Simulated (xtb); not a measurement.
# C2H6AlFO (SMILES C[CH2][Al]([OH])[F]) at GFN0-xTB

What is the energy change on altering one bond length of C2H6AlFO at GFN0-xTB? 

The results are computed with xtb 6.7.1.

19 further runs of the same task are left out: 19 set aside as unsound or not needed.

## (1) Starting point

The species is C2H6AlFO (11 atoms), meant as a singlet with charge 0. SMILES: `C[CH2][Al]([OH])[F]`. Geometry: relaxed at PBE0-D4/def2-TZVP. This is one conformer, not always the lowest.

Bond lengths: C1–C2 1.529 Å, C2–Al3 1.940 Å, Al3–O4 1.690 Å, Al3–F5 1.654 Å, C1–H6 1.092 Å, C1–H7 1.094 Å, C1–H8 1.092 Å, C2–H9 1.097 Å, C2–H10 1.097 Å, O4–H11 0.956 Å. Some angles: C1–C2–Al3 115.7°, C2–Al3–O4 120.8°, C2–Al3–F5 120.6°, O4–Al3–F5 118.5°, C1–C2–H9 110.5°, C1–C2–H10 110.5°, Al3–C2–H9 107.5°, Al3–C2–H10 107.5°, C2–C1–H6 111.7°, C2–C1–H7 111.6°.

## (2) Energy and gradient at GFN0-xTB

File .CHRG:

```
0
```

File .UHF:

```
0
```

File input.xyz:

```xyz
11

C     -0.899700     0.186700    -1.220800
C     -0.558300     0.711500     0.173900
Al     0.863800    -0.228400     1.100600
O      1.656500    -1.532400     0.375200
F      1.327600     0.231500     2.620400
H     -1.218600    -0.857700    -1.192500
H     -1.706400     0.763500    -1.682300
H     -0.038900     0.232800    -1.891600
H     -1.444200     0.690900     0.820600
H     -0.278400     1.771300     0.128400
H      2.362100    -2.026600     0.788800
```

On the command line:

```sh
$ xtb input.xyz --grad --gfn 0 --json > input.out 2> xtb.err
```

Log:

```text
* xtb version 6.7.1
[...]
          :  # basis functions                  38          :
[...]
          :  # electrons                        30          :
[...]
 Zeroth order Hamiltonian       ...        0 min,  0.000 sec ( 12.025%)
[...]
         ::                     SUMMARY                     ::
         :::::::::::::::::::::::::::::::::::::::::::::::::::::
         :: total energy             -16.020680917131 Eh    ::
         :: gradient norm              0.030041320922 Eh/a0 ::
         :: HOMO-LUMO gap              4.811832256021 eV    ::
         ::.................................................::
         :: H0 energy                -16.066999319850 Eh    ::
         :: repulsion energy           0.159033049053 Eh    ::
         :: electrostat energy        -0.110398898482 Eh    ::
         :: -> Gsolv                   0.000000000000 Eh    ::
         ::    -> Gsasa                0.000000000000 Eh    ::
         ::    -> Gshift               0.000000000000 Eh    ::
         :: dispersion energy         -0.002315747852 Eh    ::
         :: short-range corr.         -0.000000000000 Eh    ::
         :: add. restraining           0.000000000000 Eh    ::
         :: total charge              -0.000000000000 e     ::
         :::::::::::::::::::::::::::::::::::::::::::::::::::::
[...]
        15        2.0000           -0.4207928             -11.4504 (HOMO)
        16                         -0.2439612              -6.6385 (LUMO)
[...]
     #   Z          covCN         q      C6AA      α(0)
     1   6 C        3.774    -0.307    30.078     7.909
     2   6 C        3.664    -0.242    28.651     7.763
     3  13 Al       2.286     0.421   155.344    25.705
     4   8 O        1.540    -0.614    25.402     6.812
     5   9 F        0.672    -0.251    11.841     3.966
     6   1 H        0.924     0.144     1.432     1.872
     7   1 H        0.924     0.121     1.603     1.980
     8   1 H        0.924     0.144     1.431     1.870
     9   1 H        0.924     0.120     1.612     1.986
    10   1 H        0.924     0.120     1.613     1.986
    11   1 H        0.814     0.343     0.603     1.219
[...]
          | TOTAL ENERGY              -16.020680917131 Eh   |
          | GRADIENT NORM               0.030041320922 Eh/α |
          | HOMO-LUMO GAP               4.811832256021 eV   |
           -------------------------------------------------
[...]
```

Standard error:

```text
normal termination of xtb
```

Run time: 0.029 s. Hardware: 1 thread of Intel Xeon Platinum 8488C (Sapphire Rapids), shared host.

## (3) The distorted shape

.CHRG is that of step 2.

.UHF is that of step 2.

File coord:

```
$coord angs
    -1.5883380     0.1498200    -0.6841620  C
    -1.2469380     0.6746200     0.7105380  C
     0.1751620    -0.2652800     1.6372380  Al
     0.9678620    -1.5692800     0.9118380  O
     0.6389620     0.1946200     3.1570380  F
    -1.9072380    -0.8945800    -0.6558620  H
    -2.3950380     0.7266200    -1.1456620  H
    -0.0389000     0.2328000    -1.8916000  H
    -2.1328380     0.6540200     1.3572380  H
    -0.9670380     1.7344200     0.6650380  H
     1.6734620    -2.0634800     1.3254380  H
$end
```

On the command line:

```sh
$ xtb --gfn 0 --grad -- coord > coord.out
```

Log:

```text
* xtb version 6.7.1
[...]
          :  # basis functions                  38          :
[...]
          :  # electrons                        30          :
[...]
 Zeroth order Hamiltonian       ...        0 min,  0.000 sec ( 12.959%)
[...]
         ::                     SUMMARY                     ::
         :::::::::::::::::::::::::::::::::::::::::::::::::::::
         :: total energy             -15.917870754440 Eh    ::
         :: gradient norm              0.070821347726 Eh/a0 ::
         :: HOMO-LUMO gap              2.262651210349 eV    ::
         ::.................................................::
         :: H0 energy                -15.944748443983 Eh    ::
         :: repulsion energy           0.140402517652 Eh    ::
         :: electrostat energy        -0.110966008983 Eh    ::
         :: -> Gsolv                   0.000000000000 Eh    ::
         ::    -> Gsasa                0.000000000000 Eh    ::
         ::    -> Gshift               0.000000000000 Eh    ::
         :: dispersion energy         -0.002558819125 Eh    ::
         :: short-range corr.         -0.000000000000 Eh    ::
         :: add. restraining           0.000000000000 Eh    ::
         :: total charge              -0.000000000000 e     ::
         :::::::::::::::::::::::::::::::::::::::::::::::::::::
[...]
        15        2.0000           -0.4209052             -11.4534 (HOMO)
        16                         -0.3377543              -9.1908 (LUMO)
[...]
     #   Z          covCN         q      C6AA      α(0)
     1   6 C        2.850    -0.314    38.784    10.175
     2   6 C        3.664    -0.199    27.593     7.618
     3  13 Al       2.286     0.420   155.369    25.707
     4   8 O        1.540    -0.604    25.172     6.781
     5   9 F        0.672    -0.250    11.830     3.964
     6   1 H        0.924     0.169     1.270     1.762
     7   1 H        0.924     0.147     1.412     1.859
     8   1 H        0.000     0.061     5.447     4.268
     9   1 H        0.924     0.109     1.706     2.042
    10   1 H        0.924     0.118     1.632     1.998
    11   1 H        0.814     0.343     0.604     1.220
[...]
          | TOTAL ENERGY              -15.917870754440 Eh   |
          | GRADIENT NORM               0.070821347726 Eh/α |
          | HOMO-LUMO GAP               2.262651210349 eV   |
           -------------------------------------------------
[...]
```

Standard error:

```text
normal termination of xtb
```

Run time: 0.029 s. Hardware: 1 thread of Intel Xeon Platinum 8488C (Sapphire Rapids), shared host.

## (4) Summary of results

At GFN0-xTB:

| quantity | value |
| --- | --- |
| first shape: total energy | -16.02068 Eh |
| first shape: dipole moment | 0.78 D |
| first shape: HOMO energy | -11.45 eV |
| first shape: LUMO energy | -6.64 eV |
| first shape: HOMO–LUMO gap | 4.81 eV |
| first shape: dispersion energy | -6.08 kJ/mol |
| first shape: largest force on an atom | 1.076 eV/Å |
| first shape: mean polarisability (D4 model) | 63.1 bohr³ |
| distorted shape: total energy | -15.91787 Eh |
| distorted shape: dipole moment | 3.97 D |
| distorted shape: HOMO energy | -11.45 eV |
| distorted shape: LUMO energy | -9.19 eV |
| distorted shape: HOMO–LUMO gap | 2.26 eV |
| distorted shape: dispersion energy | -6.72 kJ/mol |
| distorted shape: largest force on an atom | 2.669 eV/Å |
| distorted shape: mean polarisability (D4 model) | 67.4 bohr³ |
| energy change with the C1–H8 bond stretched from 1.092 to 1.966 Å | 2.798 eV |

**Reading.** With the C1–H8 bond stretched from 1.092 to 1.966 Å the energy rises by 2.80 eV (270 kJ/mol). The first shape isn't relaxed at this level, so the change isn't measured from a minimum. The largest force (first shape) is 1.08 eV/Å: the shape isn't a stationary point for this species at this level.
